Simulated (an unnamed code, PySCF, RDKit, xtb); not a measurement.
# CH2In2O: from the formula to a structure, part 2 of 2

Task: start from the formula CH2In2O, draw up candidate structures, narrow them down in stages, and characterise the one that lies lowest at 298.15 K.

xtb, the unnamed code and PySCF; isolated molecules. The steps go on from the part before.

**10. Last filter: a higher level**

Single points at CCSD(T)/def2-SVP + MP2/def2-TZVPP - MP2/def2-SVP on the refined geometries decide the order.

c890c, CCSD(T)/def2-SVP:

input.yaml reads:

```yaml
crystal:
  periodic: [false, false, false]
  atoms:
    - {symbol: C, position_ang: [-2.085721, 0.472009, 0.553130]}
    - {symbol: In, position_ang: [-2.351715, -1.861155, 0.625891]}
    - {symbol: In, position_ang: [-2.764195, 1.886982, -1.730077]}
    - {symbol: O, position_ang: [-2.621048, 0.002463, -0.715727]}
    - {symbol: H, position_ang: [-2.776024, 1.104558, 1.139806]}
    - {symbol: H, position_ang: [-1.064111, 0.889179, 0.497280]}
basis:
  gaussian:
    orbitals: def2-SVP
correlation:
  method: ccsd_t
  frozen_orbitals: {C: 1, H: 0, In: 4, O: 1}
```

Command:

```sh
dft run input.yaml --threads 1 --pin off --max-ram 2610MiB --events-out events.jsonl --progress --plain --runs-dir runs
```

Standard output, cut to the lines that bear on the results:

```text
Warning: RAYON_NUM_THREADS=1 ignored (pool sized by the plan → 1); use --threads N
Functional definition: HF
  name "HF"
[...]
1060 factors; integrals over basis functions are off by at most 7.9e-4 eV
[...]
mean field -13394.01887817 eV, -492.2211149806 hartree, gradient 6.2e-6 eV, S^2 0.000000; 1 other end points of the search recorded, 0 dependent functions left out
10 core orbitals not correlated: weight in the atoms' cores, before any rotation towards them, 1.000 or more for the frozen orbitals, at most 0.000 for the correlated occupied ones
reference -13394.01887817 eV, -492.2211149806 hartree; 19, 19 occupied and 61, 61 virtual orbitals, 1060 factors
second order -12.79108279 eV of doubles, -0.00000000 eV of singles
cycle   1  -13.00292381 eV  change   -2.1e-1 eV  update   1.4e-1
[...]
cycle  11  -13.66301821 eV  change    2.3e-5 eV  update   3.2e-5
perturbative correction -0.52168075 eV, -0.0191714138 hartree
Total energy: -13408.20357712 eV, -492.7423930523 hartree
```

Wall time 9 s (1 thread of Intel Xeon 6975P-C (Granite Rapids), shared host).

**11. c890c at MP2/def2-TZVPP**

input.yaml: that of step 10 with these lines changed.

```diff
@@ -11,5 +11,5 @@
   gaussian:
-    orbitals: def2-SVP
+    orbitals: def2-TZVPP
 correlation:
-  method: ccsd_t
+  method: mp2
   frozen_orbitals: {C: 1, H: 0, In: 4, O: 1}
```

Command:

```sh
dft run input.yaml --threads 1 --pin off --max-ram 2610MiB --events-out events.jsonl --progress --plain --runs-dir runs
```

Standard output:

```text
Warning: RAYON_NUM_THREADS=1 ignored (pool sized by the plan → 1); use --threads N
[... 2 set-up lines as earlier in the session ...]
  exchange = exact_x
  correlation = 0
1529 factors; integrals over basis functions are off by at most 7.0e-4 eV
mean field evaluation 1: about -13392.4382 eV, gradient 4.7e1 eV
mean field evaluation 2: about -13392.5379 eV, gradient 4.7e1 eV
mean field evaluation 4: about -13397.8800 eV, gradient 4.0e0 eV
mean field evaluation 8: about -13397.9751 eV, gradient 6.4e-1 eV
mean field evaluation 16: about -13381.6805 eV, gradient 3.9e1 eV
mean field -13397.97820026 eV, -492.3666173837 hartree, gradient 7.2e-6 eV, S^2 0.000000; 2 other end points of the search recorded, 0 dependent functions left out
10 core orbitals not correlated: weight in the atoms' cores, before any rotation towards them, 1.000 or more for the frozen orbitals, at most 0.000 for the correlated occupied ones
reference -13397.97820026 eV, -492.3666173837 hartree; 19, 19 occupied and 161, 161 virtual orbitals, 1529 factors
second order -26.23198113 eV of doubles, -0.00000000 eV of singles
Total energy: -13424.21018139 eV, -493.3306249095 hartree
```

It took 6.6 s on 1 thread of Intel Xeon 6975P-C (Granite Rapids), shared host.

**12. c155ar at CCSD(T)/def2-SVP**

input.yaml reads:

```yaml
crystal:
  periodic: [false, false, false]
  atoms:
    - symbol: C
      position_ang: [-0.299112, -0.000886, -0.863085]
    - symbol: In
      position_ang: [-1.738765, 1.903375, -1.636798]
    - symbol: In
      position_ang: [-2.931749, -0.882604, 0.868195]
    - symbol: O
      position_ang: [-0.670758, -0.877161, -0.070782]
    - symbol: H
      position_ang: [0.774896, -0.147932, -1.203743]
    - symbol: H
      position_ang: [-3.031629, 0.810090, -0.314079]
basis:
  gaussian:
    orbitals: def2-SVP
correlation:
  method: ccsd_t
  frozen_orbitals: {C: 1, H: 0, In: 4, O: 1}
```

Command:

```sh
dft run input.yaml --threads 1 --pin off --max-ram 2610MiB --events-out events.jsonl --progress --plain --runs-dir runs
```

Standard output, cut to the lines that bear on the results:

```text
Warning: RAYON_NUM_THREADS=1 ignored (pool sized by the plan → 1); use --threads N
[... 2 set-up lines as earlier in the session ...]
[...]
1056 factors; integrals over basis functions are off by at most 1.1e-3 eV
[...]
mean field -13393.49366517 eV, -492.2018137588 hartree, gradient 4.1e-6 eV, S^2 0.000000; 2 other end points of the search recorded, 0 dependent functions left out
10 core orbitals not correlated: weight in the atoms' cores, before any rotation towards them, 1.000 or more for the frozen orbitals, at most 0.000 for the correlated occupied ones
reference -13393.49366517 eV, -492.2018137588 hartree; 19, 19 occupied and 61, 61 virtual orbitals, 1056 factors
second order -12.28132347 eV of doubles, -0.00000000 eV of singles
cycle   1  -12.69879237 eV  change   -4.2e-1 eV  update   1.3e-1
[...]
cycle  10  -13.38597483 eV  change    9.9e-6 eV  update   4.2e-5
perturbative correction -0.50440194 eV, -0.0185364293 hartree
Total energy: -13407.38404193 eV, -492.7122756896 hartree
```

It took 8.7 s on 1 thread of Intel Xeon 6975P-C (Granite Rapids), shared host.

For c155ar, c882ar the log finds that unrestricted Hartree-Fock orbitals lie lower, a sign to watch the closed-shell reference there.

**13. Free energies and the winner**

Energies in kcal/mol from c890c; G adds the thermal terms to the CCSD(T)/def2-SVP + MP2/def2-TZVPP - MP2/def2-SVP energy. The columns left of the relaxed level are at the tight-binding geometries, except for labels with r, relaxed at the screening level.

| label | SMILES | spin | r2SCAN-D4/def2-SVP | B3LYP-D3(BJ)/def2-SVP | HF/def2-SVP | MP2/def2-SVP | CCSD(T)/def2-SVP + MP2/def2-TZVPP - MP2/def2-SVP | G | share at equilibrium | T1 |
| --- | --- | --- | --- | --- | --- | --- | --- | --- | --- | --- |
| c890c | [In][O]1[CH2][In]1 ‡ | singlet | 0.0 | 0.0 | 0.0 | 0.0 | 0.0 | 0.0 | 100.0 % | 0.017 |
| c882ar | [CH2]1[In][O][In]1 ‡ | singlet | 20.9 | 30.6 | 45.6 | 18.0 | 18.3 | 18.4 | < 0.1 % | 0.028 |
| c155ar | [H]1[In][CH][O][In]1 ‡ | singlet | 19.5 | 17.8 | 12.1 | 23.9 | 25.3 | 20.6 | < 0.1 % | 0.015 |

‡ marks the bonded skeleton alone, with all bonds drawn single: no Lewis structure was assigned that passes a check against the bond lengths.

Lowest found: c890c, `[In][O]1[CH2][In]1` ‡, a singlet of point group Cs. Angles: In2–C1–O4 70.4°, C1–O4–In3 98.8°, In2–C1–H5 118.8°, In2–C1–H6 118.8°, O4–C1–H5 114.7°, O4–C1–H6 114.7°, H5–C1–H6 112.9°.

```xyz
6

C    -2.0857    0.4720    0.5531
In   -2.3517   -1.8612    0.6259
In   -2.7642    1.8870   -1.7301
O    -2.6210    0.0025   -0.7157
H    -2.7760    1.1046    1.1398
H    -1.0641    0.8892    0.4973
```

‡ marks the bonded skeleton alone, with all bonds drawn single: no Lewis structure was assigned that passes a check against the bond lengths.

**14. Density, orbitals and dipole (PBE0/def2-TZVPD)**

input.yaml reads:

```yaml
crystal:
  periodic: [false, false, false]
  atoms:
    - {symbol: C, position_ang: [-2.085721, 0.472009, 0.553130]}
    - {symbol: In, position_ang: [-2.351715, -1.861155, 0.625891]}
    - {symbol: In, position_ang: [-2.764195, 1.886982, -1.730077]}
    - {symbol: O, position_ang: [-2.621048, 0.002463, -0.715727]}
    - {symbol: H, position_ang: [-2.776024, 1.104558, 1.139806]}
    - {symbol: H, position_ang: [-1.064111, 0.889179, 0.497280]}
basis:
  gaussian:
    orbitals: def2-TZVPD
hamiltonian:
  xc: {name: PBE0}
output: {forces: true, orbitals: {seedname: orbitals}}
```

Command:

```sh
dft run input.yaml --threads 1 --pin off --max-ram 2610MiB --events-out events.jsonl --progress --plain --runs-dir runs
```

Standard output, cut to the lines that bear on the results:

```text
Warning: RAYON_NUM_THREADS=1 ignored (pool sized by the plan → 1); use --threads N
Functional definition: PBE0
  name "PBE0"
[...]
1486 factors; their error is unknown
[...]
mean field -13462.57362140 eV, -494.7404553264 hartree, gradient 5.1e-5 eV, S^2 0.000000; 0 other end points of the search recorded, 0 dependent functions left out
[...]
reference -13462.57366280 eV, -494.7404568479 hartree; 29, 29 occupied and 178, 178 virtual orbitals, 1486 factors
Total energy: -13462.57366280 eV, -494.7404568479 hartree
Atom 0 at    -2.085721     0.472009     0.553130 Å, force    -0.037038    -0.082933    -0.071110 eV/Å
Atom 1 at    -2.351715    -1.861155     0.625891 Å, force     0.038934     0.482931    -0.057805 eV/Å
Atom 2 at    -2.764195     1.886982    -1.730077 Å, force     0.089578    -0.399367     0.372940 eV/Å
Atom 3 at    -2.621048     0.002463    -0.715727 Å, force     0.023090     0.253248    -0.023875 eV/Å
Atom 4 at    -2.776024     1.104558     1.139806 Å, force     0.167202    -0.155218    -0.194299 eV/Å
Atom 5 at    -1.064111     0.889179     0.497280 Å, force    -0.281766    -0.098660    -0.025853 eV/Å
Dipole moment:    -0.057803     0.317421    -0.260711 e Å
```

Run time: 8.4 s. Hardware: 1 thread of Intel Xeon 6975P-C (Granite Rapids), shared host; peak memory 0.57 GiB.

**15. Frequencies after a tight-binding relaxation (GFN2-xTB)**

start.xyz reads:

```xyz
6
c890c
C     -2.085721     0.472009     0.553130
In    -2.351715    -1.861155     0.625891
In    -2.764195     1.886982    -1.730077
O     -2.621048     0.002463    -0.715727
H     -2.776024     1.104558     1.139806
H     -1.064111     0.889179     0.497280
```

Command:

```sh
xtb start.xyz --gfn 2 --ohess tight
```

Standard output, cut to the lines that bear on the results:

```text
* xtb version 6.7.1
[...]
          :  # basis functions                  30          :
[...]
          :  # electrons                        18          :
[...]
          :  Hamiltonian                  GFN2-xTB          :
[...]
          :  net charge                          0          :
          :  unpaired electrons                  0          :
[...]
   *** convergence criteria satisfied after 12 iterations ***
[...]
   *** GEOMETRY OPTIMIZATION CONVERGED AFTER 7 ITERATIONS ***
[...]
   *** convergence criteria satisfied after 3 iterations ***
[...]
         ::                     SUMMARY                     ::
         :::::::::::::::::::::::::::::::::::::::::::::::::::::
         :: total energy              -9.722261396053 Eh    ::
         :: gradient norm              0.000176419547 Eh/a0 ::
         :: HOMO-LUMO gap              3.469818771238 eV    ::
         ::.................................................::
         :: SCC energy                -9.756192115546 Eh    ::
         :: -> isotropic ES            0.054346921833 Eh    ::
         :: -> anisotropic ES         -0.003564697932 Eh    ::
         :: -> anisotropic XC          0.000579733419 Eh    ::
         :: -> dispersion             -0.004629023270 Eh    ::
         :: repulsion energy           0.033930719493 Eh    ::
         :: add. restraining           0.000000000000 Eh    ::
         :: total charge              -0.000000000000 e     ::
         :::::::::::::::::::::::::::::::::::::::::::::::::::::
[...]
         9        2.0000           -0.2892036              -7.8696 (HOMO)
        10                         -0.1616901              -4.3998 (LUMO)
[...]
     #   Z          covCN         q      C6AA      α(0)
     1   6 C        3.974    -0.099    22.303     6.710
     2  49 In       1.497     0.304   384.275    45.096
     3  49 In       1.217     0.394   476.326    55.777
     4   8 O        2.239    -0.533    23.545     6.553
     5   1 H        0.925    -0.034     3.712     3.013
     6   1 H        0.925    -0.034     3.712     3.013
[...]
          | TOTAL ENERGY               -9.722261396053 Eh   |
          | TOTAL ENTHALPY             -9.689633765313 Eh   |
          | TOTAL FREE ENERGY          -9.729161039563 Eh   |
          | GRADIENT NORM               0.000176409822 Eh/α |
[...]
```

**16. Electronic excitations (TD-PBE0/def2-SVPD)**

An in-house driver calls PySCF's response routines at TD-PBE0/def2-SVPD; it has no typed input.

Standard output:

```text
coarse grid: 31480 points
cycle   1  E = -493.4113098107  dE = -4.132e+01  |g| = 2.380e+00  |ddm| = 2.142e+01
cycle   2  E = -489.5437917997  dE =  3.868e+00  |g| = 3.949e+00  |ddm| = 1.555e+01
cycle   3  E = -493.8573439812  dE = -4.314e+00  |g| = 1.784e+00  |ddm| = 7.253e+00
cycle   4  E = -494.5711288287  dE = -7.138e-01  |g| = 2.886e-01  |ddm| = 1.741e+00
cycle   5  E = -494.6001863940  dE = -2.906e-02  |g| = 9.679e-02  |ddm| = 7.715e-01
cycle   6  E = -494.6030821264  dE = -2.896e-03  |g| = 5.825e-02  |ddm| = 2.808e-01
cycle   7  E = -494.6038515657  dE = -7.694e-04  |g| = 1.732e-02  |ddm| = 7.483e-02
cycle   8  E = -494.6039429235  dE = -9.136e-05  |g| = 3.723e-03  |ddm| = 2.687e-02
cycle   9  E = -494.6039458782  dE = -2.955e-06  |g| = 1.021e-03  |ddm| = 5.817e-03
final grid: 61248 points
cycle  10  E = -494.6039801145  dE =  9.309e-07  |g| = 2.367e-03  |ddm| = 4.551e-03
cycle  11  E = -494.6039749651  dE =  5.149e-06  |g| = 5.404e-03  |ddm| = 6.713e-03
cycle  12  E = -494.6039813973  dE = -6.432e-06  |g| = 8.935e-05  |ddm| = 4.429e-03
cycle  13  E = -494.6039814000  dE = -2.657e-09  |g| = 4.037e-05  |ddm| = 1.993e-04
cycle  14  E = -494.6039814004  dE = -4.266e-10  |g| = 3.440e-06  |ddm| = 5.019e-05
converged SCF energy = -494.6039814004

Static polarisability (au): isotropic 127.080, principal 86.875 94.167 200.198

Singlet excitations
state   eV       nm        f      main configurations
  1   2.2532    550.3   0.00050   H->L 0.99
  2   2.6769    463.2   0.00982   H->L+2 0.99
  3   2.8133    440.7   0.19678   H->L+1 0.97
  4   3.4179    362.7   0.00310   H->L+3 0.97
  5   4.2761    289.9   0.06703   H-1->L 0.98
  6   4.3596    284.4   0.02002   H->L+4 0.51, H->L+5 0.38
  7   4.4472    278.8   0.00587   H-1->L+1 0.77, H->L+4 0.15
  8   4.4771    276.9   0.00888   H->L+5 0.50, H->L+4 0.21, H-1->L+1 0.17

Triplet excitations (Tamm-Dancoff, eV): 2.1096 2.1221 2.3608
```

The roots found:

| excited state | energy (eV) | strength |
| --- | --- | --- |
| 1 | 2.253 | 0.0005 |
| 2 | 2.677 | 0.0098 |
| 3 | 2.813 | 0.1968 |
| 4 | 3.418 | 0.0031 |
| 5 | 4.276 | 0.0670 |
| 6 | 4.360 | 0.0200 |
| 7 | 4.447 | 0.0059 |
| 8 | 4.477 | 0.0089 |

**17. The cation at the same geometry (PBE0/def2-TZVPD)**

input.yaml: that of step 14 with these lines changed.

```diff
@@ -10,6 +10,5 @@
 basis:
-  gaussian:
-    orbitals: def2-TZVPD
-hamiltonian:
-  xc: {name: PBE0}
-output: {forces: true, orbitals: {seedname: orbitals}}
+  gaussian: {orbitals: def2-TZVPD}
+total_charge: 1
+magnetization: {spin_polarized: true, initial_magnetization: 1}
+hamiltonian: {xc: {name: PBE0}}
```

Command:

```sh
dft run input.yaml --threads 1 --pin off --max-ram 2610MiB --events-out events.jsonl --progress --plain --runs-dir runs
```

Standard output:

```text
Warning: RAYON_NUM_THREADS=1 ignored (pool sized by the plan → 1); use --threads N
[... 2 set-up lines as earlier in the session ...]
  parameter a = 0.25
  parameter kappa = 0.804
  parameter beta = 0.06672455060314922
  exchange = (1 - a)*pbe_x(kappa = kappa, mu = beta*pi^2/3) + a*exact_x
  correlation = pbe_c(beta = beta)
1486 factors; their error is unknown
mean field evaluation 1: about -13422.4298 eV, gradient 8.6e1 eV
mean field evaluation 2: about -13093.8536 eV, gradient 1.9e2 eV
mean field evaluation 4: about -13449.6575 eV, gradient 4.1e1 eV
mean field evaluation 8: about -13456.0732 eV, gradient 4.3e-1 eV
mean field evaluation 16: about -13456.1680 eV, gradient 2.1e-3 eV
mean field -13456.16798499 eV, -494.5050525301 hartree, gradient 5.0e-5 eV, S^2 0.759980; 0 other end points of the search recorded, 0 dependent functions left out
reference -13456.16802010 eV, -494.5050538206 hartree; 29, 28 occupied and 178, 179 virtual orbitals, 1486 factors
Total energy: -13456.16802010 eV, -494.5050538206 hartree
```

It took 12 s on 1 thread of Intel Xeon 6975P-C (Granite Rapids), shared host; peak memory 0.69 GiB.

Difference from the parent: 6.41 eV.

**18. The anion at the same geometry (PBE0/def2-TZVPD)**

input.yaml reads:

```yaml
crystal:
  periodic: [false, false, false]
  atoms:
    - symbol: C
      position_ang: [-2.085721, 0.472009, 0.553130]
    - symbol: In
      position_ang: [-2.351715, -1.861155, 0.625891]
    - symbol: In
      position_ang: [-2.764195, 1.886982, -1.730077]
    - symbol: O
      position_ang: [-2.621048, 0.002463, -0.715727]
    - symbol: H
      position_ang: [-2.776024, 1.104558, 1.139806]
    - symbol: H
      position_ang: [-1.064111, 0.889179, 0.497280]
basis:
  gaussian: {orbitals: def2-TZVPD}
total_charge: -1
magnetization: {spin_polarized: true, initial_magnetization: 1}
hamiltonian: {xc: {name: PBE0}}
scf: {lower_state_search: off}
```

Command:

```sh
dft run input.yaml --threads 1 --pin off --max-ram 2610MiB --events-out events.jsonl --progress --plain --runs-dir runs
```

Standard output, cut to the lines that bear on the results:

```text
Warning: RAYON_NUM_THREADS=1 ignored (pool sized by the plan → 1); use --threads N
[... 2 set-up lines as earlier in the session ...]
[...]
1486 factors; their error is unknown
[...]
mean field -13462.81706272 eV, -494.7494016296 hartree, gradient 2.0e-6 eV, S^2 0.754066; 0 other end points of the search recorded, 0 dependent functions left out
reference -13462.81709725 eV, -494.7494028988 hartree; 30, 29 occupied and 177, 178 virtual orbitals, 1486 factors
Total energy: -13462.81709725 eV, -494.7494028988 hartree
Checks for a lower state left out: stability, starts, cluster_reference, orbital_swaps, neighbouring_geometries, increment
```

Wall time 19 s (1 thread of Intel Xeon 6975P-C (Granite Rapids), shared host); peak memory 0.7 GiB.

Parent less the species with the added electron: 0.24 eV.

**19. The triplet at the same geometry (PBE0/def2-TZVPD)**

input.yaml reads:

```yaml
crystal:
  periodic: [false, false, false]
  atoms:
    - {symbol: C, position_ang: [-2.085721, 0.472009, 0.553130]}
    - {symbol: In, position_ang: [-2.351715, -1.861155, 0.625891]}
    - {symbol: In, position_ang: [-2.764195, 1.886982, -1.730077]}
    - {symbol: O, position_ang: [-2.621048, 0.002463, -0.715727]}
    - {symbol: H, position_ang: [-2.776024, 1.104558, 1.139806]}
    - {symbol: H, position_ang: [-1.064111, 0.889179, 0.497280]}
basis:
  gaussian: {orbitals: def2-TZVPD}
magnetization: {spin_polarized: true, initial_magnetization: 2}
hamiltonian: {xc: {name: PBE0}}
```

Command:

```sh
dft run input.yaml --threads 1 --pin off --max-ram 2610MiB --events-out events.jsonl --progress --plain --runs-dir runs
```

Standard output, cut to the lines that bear on the results:

```text
Warning: RAYON_NUM_THREADS=1 ignored (pool sized by the plan → 1); use --threads N
[... 7 set-up lines as earlier in the session ...]
1486 factors; their error is unknown
mean field evaluation 1: about -13437.4780 eV, gradient 6.5e1 eV
mean field evaluation 2: about -13161.1650 eV, gradient 1.9e2 eV
mean field evaluation 4: about -13445.8289 eV, gradient 4.8e1 eV
mean field evaluation 8: about -13460.3866 eV, gradient 2.3e0 eV
mean field evaluation 16: about -13460.5284 eV, gradient 2.4e-2 eV
mean field evaluation 32: about -13460.5284 eV, gradient 1.9e-5 eV
mean field evaluation 64: about -13460.5127 eV, gradient 4.0e-1 eV
mean field -13460.52835740 eV, -494.6652932607 hartree, gradient 8.2e-6 eV, S^2 2.012656; 8 other end points of the search recorded, 0 dependent functions left out
reference -13460.52839947 eV, -494.6652948067 hartree; 30, 28 occupied and 177, 179 virtual orbitals, 1486 factors
Total energy: -13460.52839947 eV, -494.6652948067 hartree
```

Wall time 55 s (1 thread of Intel Xeon 6975P-C (Granite Rapids), shared host); peak memory 1 GiB.

It lies 2.05 eV above the singlet.

**20. Results**

This closing draws on all 2 parts.

| quantity | value |
| --- | --- |
| lowest structure found | [In][O]1[CH2][In]1 ‡, singlet, Cs |
| next finalist | [CH2]1[In][O][In]1 ‡, singlet, 18.4 kcal/mol higher in G |
| share at equilibrium, among the finalists | 100.0 % |
| funnel | 72 starts, 48 minima at GFN2-xTB, 8 screening runs, 2 rescued, 3 relaxed, 3 ranked |
| harmonic wavenumbers, lowest and highest (B3LYP-D3(BJ)/def2-SVP) | 68 and 3084 cm⁻¹ |
| rotational constants, same geometry | 0.6295, 0.01482, 0.01452 cm⁻¹ |
| dipole moment (PBE0/def2-TZVPD) | 1.99 D |
| HOMO energy (PBE0/def2-TZVPD) | -4.82 eV |
| LUMO energy (PBE0/def2-TZVPD) | -1.55 eV |
| HOMO–LUMO gap (PBE0/def2-TZVPD) | 3.27 eV |
| lowest excitation (TD-PBE0/def2-SVPD) | 2.25 eV (f = 0.001) |
| strongest of the states computed, same level | 2.81 eV (f = 0.197) |
| lowest triplet excitation, same level, Tamm-Dancoff | 2.11 eV |
| vertical ionisation energy | 6.41 eV |
| vertical electron affinity | 0.24 eV |
| vertical triplet less singlet | +2.05 eV |

The lowest structure found is `[In][O]1[CH2][In]1` ‡. The margin of 18.4 kcal/mol over the next finalist is beyond the usual error of the last level; it says nothing of structures that weren't ranked. r2SCAN-D4/def2-SVP, B3LYP-D3(BJ)/def2-SVP, HF/def2-SVP and MP2/def2-SVP already put its bonding pattern lowest among the structures in one piece. A large T1 diagnostic among the finalists warns that one reference determinant may not suffice. It concerns: the finalist [CH2]1[In][O][In]1 ‡ (singlet). Spin-orbit coupling, which matters for elements this heavy, is left out. One minimum inside the window was never screened. Lowest found is not proven lowest: the search is finite, and each finalist counts with one conformer. Patterns outside the rules of the enumeration were met only by chance.

‡ marks the bonded skeleton alone, with all bonds drawn single: no Lewis structure was assigned that passes a check against the bond lengths.
